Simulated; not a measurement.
# HfBr: what a guessed cell relaxes into

Aim: relax a trial structure of HfBr and see where it ends.

Computed with an electronic-structure code (DFT PBE, scalar-relativistic, plane waves, PAW, unless a step's input says otherwise).

## Step 1: The system as given

Symmetry: F-43m, No. 216, cubic system. Conventional cell: a = 6.333 Å, b = 6.333 Å, c = 6.333 Å, α = 90.00°, β = 90.00°, γ = 90.00°. Hf (site symmetry -43m) is surrounded by 4 Br at 2.74 Å. Around Br (site symmetry -43m) lie 4 Hf at 2.74 Å.

Structure file:

```
Hf Br
1.0
     0.00000    3.16631    3.16631
     3.16631    0.00000    3.16631
     3.16631    3.16631    0.00000
Hf Br
1 1
Direct
  0.75000 0.75000 0.75000
  0.00000 0.00000 0.00000
```

The cell is invented: species swapped into a database cell of GaSb (F-43m, No. 216), with Br on the Ga sites and Hf on the Sb sites. Its size is a rough estimate.

## Step 2: Probe: one point on a coarse mesh

Contents of input.yaml:

```yaml
crystal:
  lattice:
    - [0.0, 3.16630574, 3.16630574]
    - [3.16630574, 0.0, 3.16630574]
    - [3.16630574, 3.16630574, 0.0]
  atoms:
    - { symbol: Hf, position: [0.75, 0.75, 0.75] }
    - { symbol: Br, position: [0.0, 0.0, 0.0] }
basis:
  ecutwfc: 420
kpoints:
  mp_grid: { grid: [6, 6, 6] }
hamiltonian:
  xc: pbe
scf:
  occupations: { method: gaussian, width: 0.1 }
  lower_state_search: "off"
output:
  forces: true
  stress: true
  eigenvalues: true
```

On the command line:

```
$ dft run input.yaml --threads 1 --pin off --max-ram 2560MiB --backend cpu --events-out ev --progress --plain --runs-dir out
```

Log (excerpt; [...] marks lines left out):

```text
Warning: RAYON_NUM_THREADS=1 ignored (pool sized by the plan → 1); use --threads N
[...]
Pseudopotentials: kind: paw
Pseudopotential: Hf, paw, valence charge 26, recommended cutoff 420 eV (normal), Hf.paw
Pseudopotential: Br, paw, valence charge 7, recommended cutoff 420 eV (normal), Br.paw
Functional definition: PBE
[...]
Crystal: 2 atoms, lattice volume = 63.488 Å³
Basis set: ecut = 420 eV, 1243 PW (Γ), exchange–correlation on 60×60×60 points (8 copies of the dense FFT grid, shifted against one another)
Bands: 21, of which v1, the nominal top of the filled ones, is band 17 counted from 1 (16 counted from 0)
Symmetry: 24 space group operations
Space group: F-43m (ITA 216), of the structure as read, at distance tolerance 4.0e-5 Å
k-points: 16 of 216 (time reversal used)
[...]
SCF iter   1: F=—  HF=-18502.978582 eV  |F-HF|=—  |Δ(HF+E_count)|=         —  Δρ=6.35e-3  dr2=1.21e-2  ethr=1.77e-3  ⟨swp⟩=6.0  Hψ=1416  notcnv=0
[...]
SCF iter   7: F=-18502.982983 eV  HF=-18502.982983 eV  |F-HF|=3.87e-8  |Δ(HF+E_count)|=   8.48e-7  Δρ=1.16e-5  dr2=8.98e-8  ethr=3.03e-10  ⟨swp⟩=6.9  Hψ=1692  notcnv=0
[...]
SCF converged after 7 iterations
Free energy (F): -18502.982983 eV
[...]
E sigma→0 (E₀):  -18502.973362 eV
Entropy (-TS):   -0.019243 eV (-9.621 meV/atom)
Fermi energy:    9.915995 eV
[...]
--- Forces (eV/Å), atoms counted from 1 ---
  atom   1  Hf    -0.00000000     0.00000000    -0.00000000
  atom   2  Br    -0.00000000    -0.00000000    -0.00000000
[...]
--- Stress (GPa, compression-positive) ---
       -6.104427      -0.000000      -0.000000
       -0.000000      -6.104427      -0.000000
       -0.000000      -0.000000      -6.104427
  P = ⅓ Tr σ = -6.1044 GPa (-61.044 kbar)
--- Band table (eV; the first three rows and the last of 16) ---
  k-point 0: bands = ["-53.6737", "-22.3128", "-22.3128", "-22.3128", "-8.2916", "-3.6523", "-3.6523", "-3.6523", "-3.6435", "-3.6435", "-3.6435", "-3.6269", "3.4941", "3.4941", "3.4941", "7.8097", "10.1509", "10.1509", "12.6319", "12.6319", "12.6319"]
[...]
```

Wall time 2.1 s (1 thread of Arm Neoverse V2, shared host); peak memory 0.31 GiB.

The probe gives pressure -6.1 GPa, largest force 0.00 eV/Å, gap on this mesh none (metal). A cheap, loose relaxation comes first.

## Step 3: Rough relaxation on the coarse mesh

input.yaml, as its differences from that of step 2:

```diff
@@ -21 +21,6 @@
   eigenvalues: true
+relax:
+  adjacent_minimum: "off"
+  f_tol: 0.04
+  max_steps: 70
+  cell: { stress_tol: 0.4 }
```

On the command line:

```
$ dft run input.yaml --threads 1 --pin off --max-ram 2560MiB --backend cpu --events-out ev --progress --plain --runs-dir out
```

Log:

```text
Warning: RAYON_NUM_THREADS=1 ignored (pool sized by the plan → 1); use --threads N
Engine: dft, aarch64-unknown-linux-gnu
Pseudopotentials: kind: paw
Pseudopotential: Hf, paw, valence charge 26, recommended cutoff 420 eV (normal), Hf.paw
Pseudopotential: Br, paw, valence charge 7, recommended cutoff 420 eV (normal), Br.paw
Functional definition: PBE
  parameter kappa = 0.804
  parameter beta = 0.06672455060314922
  exchange = pbe_x(kappa = kappa, mu = beta*pi^2/3)
  correlation = pbe_c(beta = beta)
Crystal: 2 atoms, lattice volume = 63.488 Å³
Basis set: ecut = 420 eV, 1243 PW (Γ), exchange–correlation on 60×60×60 points (8 copies of the dense FFT grid, shifted against one another)
Bands: 21, of which v1, the nominal top of the filled ones, is band 17 counted from 1 (16 counted from 0)
Symmetry: 24 space group operations
Space group: F-43m (ITA 216), of the structure as read, at distance tolerance 4.0e-5 Å
k-points: 16 of 216 (time reversal used)
Non-local potential: Hf, projectors of the file, l = 0: 3, l = 1: 2, l = 2: 2, l = 3: 3
Non-local potential: Br, projectors of the file, l = 0: 2, l = 1: 2, l = 2: 2
PAW form: soft (Blöchl's): semilocal exchange-correlation on the pseudo side does not see the compensation charge
PAW one-centre angular grid: Hf, 590 points (default); XC on 64 Gauss nodes
PAW one-centre angular grid: Br, 110 points (default); XC on 64 Gauss nodes
Initial density: superposition of atomic densities (neutral atoms: chi_scale 0, normalization atom), corrected by the library's trained network
Initial wavefunctions: pseudopotential atomic-orbital guess
Functional: x = pbe(κ = 0.804, μ = 0.2195149727645171), c = pbe(β = 0.06672455060314922)
SCF iter   1: F=—  HF=-18502.978582 eV  |F-HF|=—  |Δ(HF+E_count)|=         —  Δρ=6.35e-3  dr2=1.21e-2  ethr=1.77e-3  ⟨swp⟩=6.0  Hψ=1416  notcnv=0
preconditioner: auto → LDOS  [metal: Δε(μ)=0.047 eV  Ē_g=12.112 eV  σ=0.100 eV  W_gap=0.25  n_scr=14 (ndim 8)  ℏωp=23.3 eV  f_vac=0.036  D(μ)=4.06/eV (n_scr^D=50)  β→1.0]
SCF iter   2: F=—  HF=-18502.982639 eV  |F-HF|=—  |Δ(HF+E_count)|=   4.06e-3  Δρ=1.02e-3  dr2=9.64e-4  ethr=3.67e-5  ⟨swp⟩=2.0  Hψ=539  notcnv=0
SCF iter   3: F=—  HF=-18502.982935 eV  |F-HF|=—  |Δ(HF+E_count)|=   2.96e-4  Δρ=4.11e-4  dr2=1.36e-4  ethr=2.92e-6  ⟨swp⟩=2.0  Hψ=535  notcnv=0
SCF iter   4: F=—  HF=-18502.982981 eV  |F-HF|=—  |Δ(HF+E_count)|=   4.60e-5  Δρ=2.11e-4  dr2=5.50e-5  ethr=4.11e-7  ⟨swp⟩=2.0  Hψ=535  notcnv=0
SCF iter   5: F=—  HF=-18502.982984 eV  |F-HF|=—  |Δ(HF+E_count)|=   2.88e-6  Δρ=5.26e-5  dr2=4.28e-6  ethr=1.67e-7  ⟨swp⟩=2.0  Hψ=455  notcnv=0
SCF iter   6: F=—  HF=-18502.982984 eV  |F-HF|=—  |Δ(HF+E_count)|=   2.52e-7  Δρ=3.49e-5  dr2=5.58e-7  ethr=1.30e-8  ⟨swp⟩=2.0  Hψ=603  notcnv=0
SCF iter   7: F=-18502.982983 eV  HF=-18502.982983 eV  |F-HF|=3.86e-8  |Δ(HF+E_count)|=   8.49e-7  Δρ=1.16e-5  dr2=8.98e-8  ethr=3.03e-10  ⟨swp⟩=6.9  Hψ=1696  notcnv=0
SCF 1 converged in 7 iterations: F = -18502.982983 eV  dr2 = 8.98e-8
relax step   1: F+E_penalty+E_count = -18502.98298342 eV  Δ(F+E_penalty+E_count) = +0.000e0 eV  max|allowed force component| = 8.095e-18 eV/Å  Δτ_max = 0.0000 Å  P = -6.104 GPa  Ω = 63.488 Å³  (7 SCF iters, dr2 threshold 1.00e-7 eV, accepted)
Crystal: 2 atoms, lattice volume = 54.648 Å³
Basis set: ecut = 420 eV, 1067 PW (Γ), exchange–correlation on 60×60×60 points (8 copies of the dense FFT grid, shifted against one another)
Initial density: handed on by an earlier stage of this run
Initial wavefunctions: those handed on with the density
iter 1 solved again at ethr=5.06e-4 eV; its pass at ethr=3.10e-3 eV (dr2=1.67e-1 eV) is discarded
SCF iter   1: F=—  HF=-18503.208627 eV  |F-HF|=—  |Δ(HF+E_count)|=         —  Δρ=1.24e-2  dr2=1.64e-1  ethr=5.06e-4  ⟨swp⟩=1.0  Hψ=1848  notcnv=0
preconditioner: auto → none  [insulator: Δε(μ)=0.125 eV  Ē_g=12.492 eV  σ=0.100 eV  W_gap=0.59  n_scr=14 (ndim 8)  ℏωp=25.1 eV  f_vac=0.008  D(μ)=2.96/eV (n_scr^D=26)  ε∞_Penn≈5.0]
SCF iter   2: F=—  HF=-18503.172603 eV  |F-HF|=—  |Δ(HF+E_count)|=   3.60e-2  Δρ=6.59e-3  dr2=3.72e-2  ethr=4.97e-4  ⟨swp⟩=3.1  Hψ=657  notcnv=0
SCF iter   3: F=—  HF=-18503.160321 eV  |F-HF|=—  |Δ(HF+E_count)|=   1.23e-2  Δρ=1.74e-3  dr2=1.29e-3  ethr=1.13e-4  ⟨swp⟩=2.1  Hψ=712  notcnv=0  defer=1
SCF iter   4: F=—  HF=-18503.160075 eV  |F-HF|=—  |Δ(HF+E_count)|=   2.46e-4  Δρ=5.31e-4  dr2=9.95e-5  ethr=3.91e-6  ⟨swp⟩=2.1  Hψ=589  notcnv=0  defer=1
SCF iter   5: F=—  HF=-18503.160077 eV  |F-HF|=—  |Δ(HF+E_count)|=   1.47e-6  Δρ=1.41e-4  dr2=7.44e-6  ethr=3.02e-7  ⟨swp⟩=2.0  Hψ=597  notcnv=0  defer=1
SCF iter   6: F=—  HF=-18503.160083 eV  |F-HF|=—  |Δ(HF+E_count)|=   6.39e-6  Δρ=2.75e-5  dr2=2.56e-7  ethr=2.25e-8  ⟨swp⟩=2.0  Hψ=595  notcnv=0  defer=1
SCF iter   7: F=-18503.160083 eV  HF=-18503.160083 eV  |F-HF|=6.11e-10  |Δ(HF+E_count)|=   1.12e-9  Δρ=2.64e-6  dr2=1.62e-9  ethr=6.06e-10  ⟨swp⟩=6.2  Hψ=1492  notcnv=0
SCF 2 converged in 7 iterations: F = -18503.160083 eV  dr2 = 1.62e-9
relax step   2: F+E_penalty+E_count = -18503.16008319 eV  Δ(F+E_penalty+E_count) = -1.771e-1 eV  max|allowed force component| = 8.674e-17 eV/Å  Δτ_max = 0.0000 Å  P = +0.781 GPa  Ω = 54.648 Å³  energy of the carried Pulay correction = +8.880e-4 eV  (7 SCF iters, dr2 threshold 2.00e-7 eV, accepted)
Crystal: 2 atoms, lattice volume = 55.524 Å³
iter 1 solved again at ethr=7.99e-6 eV; its pass at ethr=3.10e-3 eV (dr2=2.64e-3 eV) is discarded
SCF iter   1: F=—  HF=-18503.162401 eV  |F-HF|=—  |Δ(HF+E_count)|=         —  Δρ=1.54e-3  dr2=2.64e-3  ethr=7.99e-6  ⟨swp⟩=1.9  Hψ=1746  notcnv=0
preconditioner: auto → LDOS  [metal: Δε(μ)=0.068 eV  Ē_g=12.393 eV  σ=0.100 eV  W_gap=0.37  n_scr=14 (ndim 8)  ℏωp=24.9 eV  f_vac=0.014  D(μ)=3.26/eV (n_scr^D=26)  β→1.0]
SCF iter   2: F=—  HF=-18503.161632 eV  |F-HF|=—  |Δ(HF+E_count)|=   7.68e-4  Δρ=5.83e-4  dr2=2.13e-4  ethr=7.99e-6  ⟨swp⟩=2.0  Hψ=397  notcnv=0
SCF iter   3: F=—  HF=-18503.161655 eV  |F-HF|=—  |Δ(HF+E_count)|=   2.28e-5  Δρ=2.55e-4  dr2=7.87e-5  ethr=6.46e-7  ⟨swp⟩=2.1  Hψ=518  notcnv=0
SCF iter   4: F=—  HF=-18503.161641 eV  |F-HF|=—  |Δ(HF+E_count)|=   1.40e-5  Δρ=8.42e-5  dr2=3.20e-6  ethr=2.38e-7  ⟨swp⟩=2.1  Hψ=550  notcnv=0
SCF iter   5: F=—  HF=-18503.161641 eV  |F-HF|=—  |Δ(HF+E_count)|=   2.89e-9  Δρ=4.85e-5  dr2=1.48e-6  ethr=9.69e-9  ⟨swp⟩=2.9  Hψ=632  notcnv=0
SCF iter   6: F=—  HF=-18503.161640 eV  |F-HF|=—  |Δ(HF+E_count)|=   1.38e-6  Δρ=1.59e-5  dr2=1.86e-7  ethr=6.06e-10  ⟨swp⟩=3.9  Hψ=1531  notcnv=0
SCF iter   7: F=-18503.161639 eV  HF=-18503.161639 eV  |F-HF|=1.04e-8  |Δ(HF+E_count)|=   9.59e-8  Δρ=3.21e-6  dr2=8.71e-9  ethr=5.64e-10  ⟨swp⟩=5.5  Hψ=1334  notcnv=0
SCF 3 converged in 7 iterations: F = -18503.161639 eV  dr2 = 8.71e-9
relax step   3: F+E_penalty+E_count = -18503.16163947 eV  Δ(F+E_penalty+E_count) = -1.556e-3 eV  max|allowed force component| = 1.099e-16 eV/Å  Δτ_max = 0.0000 Å  P = -0.167 GPa  Ω = 55.524 Å³  energy of the carried Pulay correction = +7.941e-4 eV  (7 SCF iters, dr2 threshold 2.00e-7 eV, accepted)
Initial wavefunctions: pseudopotential atomic-orbital guess (no wavefunctions were taken with the density)
iter 1 solved again at ethr=8.66e-8 eV; its pass at ethr=3.10e-3 eV (dr2=2.86e-5 eV) is discarded
SCF iter   1: F=—  HF=-18503.160766 eV  |F-HF|=—  |Δ(HF+E_count)|=         —  Δρ=8.63e-5  dr2=5.17e-7  ethr=8.66e-8  ⟨swp⟩=4.4  Hψ=2706  notcnv=0
preconditioner: auto → LDOS  [metal: Δε(μ)=0.074 eV  Ē_g=12.397 eV  σ=0.100 eV  W_gap=0.40  n_scr=14 (ndim 8)  ℏωp=24.9 eV  f_vac=0.014  D(μ)=3.33/eV (n_scr^D=26)  β→1.0]
SCF iter   2: F=—  HF=-18503.160771 eV  |F-HF|=—  |Δ(HF+E_count)|=   4.93e-6  Δρ=9.62e-5  dr2=4.28e-6  ethr=1.57e-9  ⟨swp⟩=3.1  Hψ=789  notcnv=0
SCF iter   3: F=—  HF=-18503.160762 eV  |F-HF|=—  |Δ(HF+E_count)|=   8.50e-6  Δρ=2.15e-5  dr2=2.07e-7  ethr=1.57e-9  ⟨swp⟩=3.1  Hψ=785  notcnv=0
SCF iter   4: F=—  HF=-18503.160762 eV  |F-HF|=—  |Δ(HF+E_count)|=   1.53e-7  Δρ=2.09e-6  dr2=3.14e-9  ethr=6.26e-10  ⟨swp⟩=2.0  Hψ=596  notcnv=0
SCF iter   5: F=-18503.160762 eV  HF=-18503.160762 eV  |F-HF|=2.22e-10  |Δ(HF+E_count)|=  6.08e-10  Δρ=8.09e-7  dr2=6.04e-10  ethr=3.88e-12  ⟨swp⟩=5.8  Hψ=1440  notcnv=0
SCF 4 converged in 5 iterations: F = -18503.160762 eV  dr2 = 6.04e-10
relax step   4: F+E_penalty+E_count = -18503.16076205 eV  Δ(F+E_penalty+E_count) = +8.774e-4 eV  max|allowed force component| = 9.599e-17 eV/Å  Δτ_max = 0.0000 Å  P = -0.165 GPa  Ω = 55.524 Å³  stress off target by 1.65e-1 GPa  SCF on the basis re-selected at this cell (its energy is not comparable with the rows above)  (5 SCF iters)
basis re-selected at this cell: Δ(F+E_penalty+E_count) = +8.774e-4 eV, ΔP = +0.002 GPa vs the last step (what re-selecting the basis moved, of the pressure what is left beyond the Pulay correction that the steps carried, after the strain that the cell walked since its last selection, with what the two solves' SCF thresholds leave and, on support functions, any second-order correction that the steps lacked; it is no measure of the basis error at this ecutwfc). This SCF's stress stands 1.65e-1 GPa from its target on what of the cell is left free (relax.cell.stress_tol is 4.00e-1 GPa) and its largest allowed force component is 9.60e-17 eV/Å (relax.f_tol is 4.00e-2 eV/Å): within both
SCF converged after 5 iterations
Free energy (F): -18503.160762 eV
Harris-Foulkes:  -18503.160762 eV  (|F-HF|=2.22e-10)
Internal energy: -18503.144090 eV  (E = F + TS)
E sigma→0 (E₀):  -18503.152426 eV
Entropy (-TS):   -0.016672 eV (-8.336 meV/atom)
Fermi energy:    11.734556 eV
--- Per-component energies (eV) ---
  E_band       = -196.094183
  E_kinetic    = 557.344463
  E_local      = -7076.024174  (includes V_loc(G=0)·N_el)
  E_nonlocal   = -1175.238090
  E_hartree    = 3224.392138
  E_xc         = -562.304291
  E_vxc        = -367.301213  (∫ρ·V_xc dr)
  E_paw        = -9172.373354  (= ΣΔE_a)
  E_vpaw       = 1416.338822  (= ΣTr[D̂ρ^β])
  E_aug_tail   = -0.000001  (compensation charges beyond the density's cutoff)
  E_ewald      = -4298.940781
  E_smearing   = -0.016672  (= −TS)
  E_closure    = 0.000000  (closes the sum)
  Σ components = -18503.160762   (vs F -18503.160762, Δ=0.00e0)
--- Forces (eV/Å), atoms counted from 1 ---
  atom   1  Hf    -0.00000000     0.00000000     0.00000000
  atom   2  Br    -0.00000000     0.00000000     0.00000000
  max |Σ_I F_I| component: 3.26e-16 eV/Å
--- Stress (GPa, compression-positive) ---
       -0.165445       0.000000      -0.000000
       -0.000000      -0.165445      -0.000000
       -0.000000      -0.000000      -0.165445
  P = ⅓ Tr σ = -0.1654 GPa (-1.654 kbar)
--- Band table (eV; the first three rows and the last of 16) ---
  k-point 0: bands = ["-51.5003", "-20.1921", "-20.1921", "-20.1921", "-6.9363", "-1.4766", "-1.4766", "-1.4766", "-1.4625", "-1.4625", "-1.4625", "-1.4413", "4.8982", "4.8982", "4.8982", "9.8257", "11.9765", "11.9765", "15.0404", "15.0404", "15.0404"]
  k-point 1: bands = ["-51.5001", "-20.2070", "-20.1940", "-20.1940", "-6.8531", "-1.4767", "-1.4757", "-1.4757", "-1.4641", "-1.4641", "-1.4625", "-1.4442", "4.5917", "4.9521", "4.9521", "10.6731", "11.8405", "11.8405", "14.4035", "15.1130", "15.1130"]
  k-point 2: bands = ["-51.4997", "-20.2366", "-20.1978", "-20.1978", "-6.6858", "-1.4761", "-1.4745", "-1.4745", "-1.4664", "-1.4664", "-1.4624", "-1.4526", "4.2018", "5.0511", "5.0511", "11.9109", "11.9109", "11.9194", "13.0637", "14.3663", "14.3663"]
  k-point 15: bands = ["-51.4993", "-20.2491", "-20.2158", "-20.2103", "-6.4898", "-1.4850", "-1.4724", "-1.4699", "-1.4684", "-1.4676", "-1.4672", "-1.4573", "4.1220", "4.8884", "5.2943", "10.2964", "11.3963", "12.7353", "13.3875", "14.1261", "16.1965"]
--- Relaxed structure (3 steps of the walk, 3 accepted, 1 SCFs on fresh bases) ---
  F+E_penalty+E_count = -18503.16076205 eV   max|allowed force component| = 9.599e-17 eV/Å   (the final SCF, on the basis selected at the relaxed cell)
  cell:  # Å, volume = 55.5240 Å³
    - [1.1719355675659863e-33, 3.027961326229392, 3.027961326229392]
    - [3.027961326229392, -1.4470856573423475e-32, 3.027961326229392]
    - [3.027961326229392, 3.027961326229392, -3.0572232197373542e-33]
  atoms:
    - { symbol: Hf, position: [0.75, 0.75, 0.75] }
    - { symbol: Br, position: [5.154984268411749e-33, -5.124571381872446e-33, -4.3642492183898876e-33] }
```

Wall time 9.4 s (1 thread of Arm Neoverse V2, shared host); peak memory 0.33 GiB.

Relaxation path:

| step | energy from step 1 (eV/cell) | largest force component (eV/Å) | pressure (GPa) | volume (Å³) |
| --- | --- | --- | --- | --- |
| 1 | 0.0000 | 0.0000 | -6.10 | 63.49 |
| 2 | -0.1771 | 0.0000 | 0.78 | 54.65 |
| 3 | -0.1787 | 0.0000 | -0.17 | 55.52 |
| 4 | -0.1778 | 0.0000 | -0.17 | 55.52 |

Step 1 is the start. Step 4 repeats the geometry before it on a plane-wave basis chosen anew for that cell, so its energy need not be comparable with the rows above.

Lengths and angles in the start's conventional setting:

|  | before | after | change |
| --- | --- | --- | --- |
| a (Å) | 6.333 | 6.056 | -4.4 % |
| b (Å) | 6.333 | 6.056 | -4.4 % |
| c (Å) | 6.333 | 6.056 | -4.4 % |
| volume (Å³/atom) | 31.74 | 27.76 | -12.5 % |
| shortest distance (Å) | 2.742 | 2.622 | -4.4 % |
| space group (0.01 Å) | F-43m | F-43m | same |

Forces and stress were held to the start's 24 operations: a distortion of lower symmetry was not tested.

(Part 1 of 2 ends here.)
